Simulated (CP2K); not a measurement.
# A workflow on SnHF2 (SMILES [F][SnH][F]), part 2 of 2

CP2K 2026.2. The steps go on from the part before.

## 3. Molecular dynamics at PM6 (NVE dynamics) (run 2)

File job.inp:

```
&GLOBAL
 PROJECT job
 RUN_TYPE MD
 PRINT_LEVEL LOW
 SEED 3696
&END GLOBAL
&FORCE_EVAL
 METHOD QS
 &DFT
  CHARGE 0
  MULTIPLICITY 2
  UKS T
  &QS
   METHOD PM6
   EPS_DEFAULT 1.0E-10
   &SE
    &COULOMB
     CUTOFF [angstrom] 50
     RC_RANGE [angstrom] 0
    &END COULOMB
    &EXCHANGE
     CUTOFF [angstrom] 50
     RC_RANGE [angstrom] 0
    &END EXCHANGE
   &END SE
  &END QS
  &POISSON
   PERIODIC NONE
   POISSON_SOLVER ANALYTIC
  &END POISSON
  &SCF
   SCF_GUESS ATOMIC
   EPS_SCF 1.0E-06
   MAX_SCF 100
   ADDED_MOS 2
   &DIAGONALIZATION
    ALGORITHM STANDARD
   &END DIAGONALIZATION
   &MIXING
    METHOD DIRECT_P_MIXING
    ALPHA 0.4
   &END MIXING
  &END SCF
  &PRINT
   &MOMENTS
    PERIODIC F
    REFERENCE COM
    MAX_MOMENT 1
   &END MOMENTS
   &MULLIKEN OFF
   &END MULLIKEN
   &HIRSHFELD OFF
   &END HIRSHFELD
  &END PRINT
 &END DFT
 &SUBSYS
  &CELL
   ABC [angstrom] 9.2 11 10.6
   PERIODIC NONE
  &END CELL
  &COORD
   UNIT bohr
   F      9.6878473     7.6710295    12.5995694
   Sn     7.4312705    10.0233436    10.7378226
   F      9.0287524    13.3879102    11.2085628
   H      7.5499170     9.2748968     7.6153468
  &END COORD
  &TOPOLOGY
   &CENTER_COORDINATES
   &END CENTER_COORDINATES
  &END TOPOLOGY
 &END SUBSYS
&END FORCE_EVAL
&MOTION
 &MD
  ENSEMBLE NVE
  STEPS 30
  TIMESTEP 0.25
  TEMPERATURE 800
 &END MD
 &PRINT
  &TRAJECTORY
   &EACH
    MD 1
   &END EACH
  &END TRAJECTORY
  &FORCES ON
   &EACH
    MD 1
   &END EACH
  &END FORCES
  &RESTART OFF
  &END RESTART
  &RESTART_HISTORY OFF
  &END RESTART_HISTORY
 &END PRINT
&END MOTION
```

Command:

```sh
OMP_NUM_THREADS=1 cp2k.psmp job.inp > job.out
```

Log:

```text
CP2K| version string:                                       CP2K version 2026.2
 CP2K| Input file name                                                   job.inp

 GLOBAL| Basis set file name                                           BASIS_SET
 GLOBAL| Potential file name                                           POTENTIAL
 GLOBAL| Coordinate file name                                      __STD_INPUT__
 GLOBAL| Method name                                                        CP2K
 GLOBAL| Project name                                                        job
 GLOBAL| Run type                                                             MD
 GLOBAL| FFT library                                                       FFTW3
 GLOBAL| Diagonalization library                                       ScaLAPACK
 GLOBAL| Global print level                                                  LOW
 GLOBAL| Total number of message passing processes                             1
 GLOBAL| Number of threads for this process                                    1
 GLOBAL| CPU model name                                                  UNKNOWN

 GENERATE|  Preliminary Number of Bonds generated:                             0
 GENERATE|  Achieved consistency in connectivity generation.

                                   2008 - 2015

 SEMIEMPIRICAL|                             Coulomb Integral cutoff/taper values
 SEMIEMPIRICAL| Cutoff [a.u.]                                             94.486
 SEMIEMPIRICAL| Taper  [a.u.]                                             94.486
 SEMIEMPIRICAL| Range  [a.u.]                                              0.000

 SEMIEMPIRICAL|                            Exchange Integral cutoff/taper values
 SEMIEMPIRICAL| Cutoff [a.u.]                                             94.486
 SEMIEMPIRICAL| Taper  [a.u.]                                             94.486
 SEMIEMPIRICAL| Range  [a.u.]                                              0.000

 TOTAL NUMBERS AND MAXIMUM NUMBERS

  Total number of            - Atomic kinds:                                   3
                             - Atoms:                                          4
                             - Shell sets:                                     7
                             - Shells:                                         7
                             - Primitive Cartesian functions:                 42
                             - Cartesian basis functions:                     13
                             - Spherical basis functions:                     13

  Maximum angular momentum of the orbital basis functions:                     1

 SCF PARAMETERS         Density guess:                                    ATOMIC
                        --------------------------------------------------------
                        max_scf:                                             100
                        max_scf_history:                                       0
                        max_diis:                                              4
                        --------------------------------------------------------
                        eps_scf:                                        1.00E-06
                        eps_scf_history:                                0.00E+00
                        eps_diis:                                       1.00E-01
                        eps_eigval:                                     1.00E-05
                        --------------------------------------------------------
                        level_shift [a.u.]:                             0.000000
                        added MOs                                         2    2
                        --------------------------------------------------------
                        Mixing method:                           DIRECT_P_MIXING
                        --------------------------------------------------------
                        No outer SCF

 MD_PAR| Molecular dynamics protocol (MD input parameters)
 MD_PAR| Ensemble type                                                       NVE
 MD_PAR| Number of time steps                                                 30
 MD_PAR| Time step [fs]                                                 0.250000
 MD_PAR| Temperature [K]                                              800.000000
 MD_PAR| Temperature tolerance [K]                                      0.000000
 MD_PAR| Print MD information every                                    1 step(s)
 MD_PAR| File type   Print frequency [steps]                          File names
 MD_PAR| Coordinates          1                                    job-pos-1.xyz
 MD_PAR| Velocities           1                                    job-vel-1.xyz
 MD_PAR| Energies             1                                       job-1.ener
 MD_PAR| Dump                20                                    job-1.restart

 ROT| Rotational analysis information
 ROT| Principal axes and moments of inertia [a.u.]
 ROT|                           1                   2                   3
 ROT| Eigenvalues      3.02424898110E+05   6.20435392677E+05   8.95910415532E+05
 ROT|      x             -0.111251271345     -0.812297525444     -0.572534614483
 ROT|      y              0.965637148889     -0.224518870684      0.130905207657
 ROT|      z             -0.234878801319     -0.538297321992      0.809362676324
 ROT| Number of rotovibrational vectors                                        6

[... 71 lines left out ...]
 SE_DIPOLE| Moment [a.u.]           1.52295419       0.40392532       0.93858201
[... 61 lines left out ...]
  Heat of formation [kcal/mol]:                               -90.04763602936217
[... 55 lines left out ...]
  *** SCF run converged in     7 steps ***
[... 14 lines left out ...]
 SE_DIPOLE| Derivative [a.u.]      -0.00030018       0.00022740       0.00012361
[... 63 lines left out ...]
 SE_DIPOLE| Moment [a.u.]           1.51218065       0.42177341       0.94347397
[... 62 lines left out ...]
  Heat of formation [kcal/mol]:                               -89.99920858084015
[... 55 lines left out ...]
  *** SCF run converged in     7 steps ***
[... 14 lines left out ...]
 SE_DIPOLE| Derivative [a.u.]      -0.00030052       0.00022576       0.00012113
[... 63 lines left out ...]
 SE_DIPOLE| Moment [a.u.]           1.50119209       0.43948782       0.94833457
[... 63 lines left out ...]
  Heat of formation [kcal/mol]:                               -89.90137859671745
[... 56 lines left out ...]
  *** SCF run converged in     8 steps ***
[... 14 lines left out ...]
 SE_DIPOLE| Derivative [a.u.]      -0.00029992       0.00022098       0.00011484
[... 64 lines left out ...]
 SE_DIPOLE| Moment [a.u.]           1.48985764       0.45686447       0.95295122
[... 65 lines left out ...]
  Heat of formation [kcal/mol]:                               -89.77363230013383
[... 58 lines left out ...]
  *** SCF run converged in    10 steps ***
[... 14 lines left out ...]
 SE_DIPOLE| Derivative [a.u.]      -0.00029831       0.00021321       0.00010538
[... 66 lines left out ...]
 SE_DIPOLE| Moment [a.u.]           1.47810347       0.47371028       0.95713766
[... 65 lines left out ...]
  Heat of formation [kcal/mol]:                               -89.63655427126429
[... 58 lines left out ...]
  *** SCF run converged in    10 steps ***
[... 14 lines left out ...]
 SE_DIPOLE| Derivative [a.u.]      -0.00029569       0.00020279       0.00009401
[... 66 lines left out ...]
 SE_DIPOLE| Moment [a.u.]           1.46592975       0.48985637       0.96076711
[... 65 lines left out ...]
  Heat of formation [kcal/mol]:                               -89.50283304049795
[... 58 lines left out ...]
  *** SCF run converged in    10 steps ***
[... 14 lines left out ...]
 SE_DIPOLE| Derivative [a.u.]      -0.00029211       0.00019016       0.00008239
[... 66 lines left out ...]
 SE_DIPOLE| Moment [a.u.]           1.45341186       0.50516427       0.96378967
[... 65 lines left out ...]
  Heat of formation [kcal/mol]:                               -89.37230087409297
[... 58 lines left out ...]
  *** SCF run converged in    10 steps ***
[... 14 lines left out ...]
 SE_DIPOLE| Derivative [a.u.]      -0.00028762       0.00017582       0.00007230
[... 66 lines left out ...]
 SE_DIPOLE| Moment [a.u.]           1.44069109       0.51953103       0.96624340
[... 65 lines left out ...]
  Heat of formation [kcal/mol]:                               -89.23401706815339
[... 58 lines left out ...]
  *** SCF run converged in    10 steps ***
[... 14 lines left out ...]
 SE_DIPOLE| Derivative [a.u.]      -0.00028232       0.00016023       0.00006522
[... 66 lines left out ...]
 SE_DIPOLE| Moment [a.u.]           1.42795823       0.53288735       0.96824672
[... 64 lines left out ...]
  Heat of formation [kcal/mol]:                               -89.07399232854382
[... 57 lines left out ...]
  *** SCF run converged in     9 steps ***
[... 14 lines left out ...]
 SE_DIPOLE| Derivative [a.u.]      -0.00027629       0.00014373       0.00006208
[... 65 lines left out ...]
 SE_DIPOLE| Moment [a.u.]           1.41543152       0.54519147       0.96998001
[... 64 lines left out ...]
  Heat of formation [kcal/mol]:                               -88.88385903997110
[... 57 lines left out ...]
  *** SCF run converged in     9 steps ***
[... 6 lines left out ...]
  Total energy [eV]:                                        -1029.78141315932339

  Atomic reference energy [eV]:                              1025.93007968645952
  Heat of formation [kcal/mol]:                               -88.81386680427951

 SE_DIPOLE| Dipole type                                             non-periodic
 SE_DIPOLE| Moment [a.u.]           1.40730520       0.55279757       0.97109231
 SE_DIPOLE| Moment [Debye]          3.57701268       1.40507113       2.46827022
 SE_DIPOLE| Derivative [a.u.]      -0.00026965       0.00012653       0.00006321

 ENERGY| Total FORCE_EVAL ( QS ) energy [hartree]            -37.843772245755943

 MD| ***************************************************************************
 MD| Step number                                                              29
 MD| Time [fs]                                                          7.250000
 MD| Conserved quantity [hartree]                            -0.378381423953E+02
 MD| ---------------------------------------------------------------------------
 MD|                                          Instantaneous             Averages
 MD| CPU time per MD step [s]                      0.026385             0.027300
 MD| Energy drift per atom [K]           0.332927187476E-01   0.357461166206E-01
 MD| Potential energy [hartree]         -0.378437722458E+02  -0.378449041342E+02
 MD| Kinetic energy [hartree]            0.562985044140E-02   0.676177023552E-02
 MD| Temperature [K]                             592.588014           711.731872
 MD| ***************************************************************************
 MD| Estimated peak process memory after this step [MiB]                     140

 --------------------------
 MD STEP:           30 / 30
 --------------------------

 Extrapolation method: ASPC

 Spin 1

 Number of electrons:                                                         10
 Number of occupied orbitals:                                                 10
 Number of molecular orbitals:                                                12

 Spin 2

 Number of electrons:                                                          9
 Number of occupied orbitals:                                                  9
 Number of molecular orbitals:                                                11

 Number of orbital functions:                                                 13
 Number of independent orbital functions:                                     13

 SCF WAVEFUNCTION OPTIMIZATION

  Step     Update method      Time    Convergence         Total energy    Change
  ------------------------------------------------------------------------------
     1 P_Mix/Diag. 0.40E+00    0.0     0.00032683       -37.8436552372 -3.78E+01
     2 P_Mix/Diag. 0.40E+00    0.0     0.00024730       -37.8436555052 -2.68E-07
     3 DIIS/Diag.  0.24E-04    0.0     0.00036333       -37.8436557143 -2.09E-07
     4 DIIS/Diag.  0.17E-04    0.0     0.00004715       -37.8436562315 -5.17E-07
     5 DIIS/Diag.  0.22E-04    0.0     0.00002967       -37.8436562178  1.37E-08
     6 DIIS/Diag.  0.19E-04    0.0     0.00013614       -37.8436562268 -9.04E-09
     7 DIIS/Diag.  0.15E-05    0.0     0.00000493       -37.8436562456 -1.87E-08
     8 DIIS/Diag.  0.80E-06    0.0     0.00000439       -37.8436562456 -2.87E-11
     9 DIIS/Diag.  0.20E-06    0.0     0.00000087       -37.8436562456 -1.11E-11

  *** SCF run converged in     9 steps ***

  Core-core repulsion energy [eV]:                            632.99751919466178
  Core Hamiltonian energy [eV]:                             -1759.89699118721455
  Two-electron integral energy [eV]:                          194.24243071626921
  Electronic energy [eV]:                                   -1662.77577582907998

  Total energy [eV]:                                        -1029.77825663441831

  Atomic reference energy [eV]:                              1025.93007968645952
  Heat of formation [kcal/mol]:                               -88.74107560495530

 SE_DIPOLE| Dipole type                                             non-periodic
 SE_DIPOLE| Moment [a.u.]           1.40333337       0.55641993       0.97166111
 SE_DIPOLE| Moment [Debye]          3.56691729       1.41427826       2.46971597
 SE_DIPOLE| Derivative [a.u.]      -0.00026731       0.00012066       0.00006451

 ENERGY| Total FORCE_EVAL ( QS ) energy [hartree]            -37.843656245595042

 MD| ***************************************************************************
 MD| Step number                                                              30
 MD| Time [fs]                                                          7.500000
 MD| Conserved quantity [hartree]                            -0.378381423446E+02
 MD| ---------------------------------------------------------------------------
 MD|                                          Instantaneous             Averages
 MD| CPU time per MD step [s]                      0.026042             0.027258
 MD| Energy drift per atom [K]           0.372982931424E-01   0.357978558379E-01
 MD| Potential energy [hartree]         -0.378436562456E+02  -0.378448625379E+02
 MD| Kinetic energy [hartree]            0.551390102016E-02   0.672017459501E-02
 MD| Temperature [K]                             580.383384           707.353589
 MD| ***************************************************************************
 MD| Estimated peak process memory after this step [MiB]                     140

 MEMORY| Estimated peak process memory [MiB]                                 140

 -------------------------------------------------------------------------------
 -                                                                             -
 -                                T I M I N G                                  -
 -                                                                             -
 -------------------------------------------------------------------------------
 SUBROUTINE                       CALLS  ASD         SELF TIME        TOTAL TIME
                                MAXIMUM       AVERAGE  MAXIMUM  AVERAGE  MAXIMUM
 CP2K                                 1  1.0    0.002    0.002    0.828    0.828
 qs_mol_dyn_low                       1  2.0    0.004    0.004    0.822    0.822
 qs_forces                           31  4.0    0.002    0.002    0.744    0.744
 qs_energies                         31  5.0    0.001    0.001    0.708    0.708
 velocity_verlet                     30  3.0    0.004    0.004    0.705    0.705
 scf_env_do_scf                      31  6.0    0.001    0.001    0.630    0.630
 scf_env_do_scf_inner_loop          292  6.9    0.017    0.017    0.629    0.629
 qs_scf_new_mos                     292  7.9    0.003    0.003    0.463    0.463
 calculate_dm_sparse                644  8.9    0.002    0.002    0.350    0.350
 cp_dbcsr_plus_fm_fm_t              644  9.9    0.005    0.005    0.346    0.346
 dbcsr_multiply_generic             644 10.9    0.016    0.016    0.263    0.263
 make_m2s                          1288 11.9    0.009    0.009    0.140    0.140
 rebuild_ks_matrix                  323  8.7    0.001    0.001    0.131    0.131
 build_se_fock_matrix               323  9.7    0.003    0.003    0.131    0.131
 qs_ks_update_qs_env                292  7.9    0.001    0.001    0.120    0.120
 -------------------------------------------------------------------------------

 -------------------------------------------------------------------------------
```

Run time: 1.1 s. Hardware: 1 thread of Arm Neoverse V1, shared host.

Steps, from the record of the run:

```
step  potential energy change (eV)  largest force (eV/Å)  temperature (K)
   0                        0.0000                0.0068              800
   2                        0.0006                0.1624              798
   4                        0.0022                0.3250              791
   6                        0.0049                0.4802              781
   8                        0.0082                0.6239              768
  10                        0.0120                0.7527              754
  12                        0.0160                0.8648              738
  14                        0.0199                0.9601              723
  16                        0.0238                1.0406              708
  18                        0.0275                1.1098              694
  20                        0.0313                1.1725              679
  22                        0.0354                1.2334              663
  24                        0.0399                1.2963              646
  26                        0.0449                1.3632              626
  28                        0.0506                1.4343              604
  30                        0.0568                1.5084              580
```

## 4. Outcome

This closing draws on all 2 parts.

| quantity | value |
| --- | --- |
| run 1, PM6: total energy at the end | -37.84574 Eh |
| run 1, PM6: dipole moment | 4.66 D |
| run 1, PM6: heat of formation | -90.1 kcal/mol |
| run 2, PM6: potential energy of the last frame | -37.84366 Eh |

The optimisation (run 1, PM6) took 8 steps. The run spans only 8 fs, so it is not equilibrated: the temperature averages 655 K over its second half, against 800 K at the start.
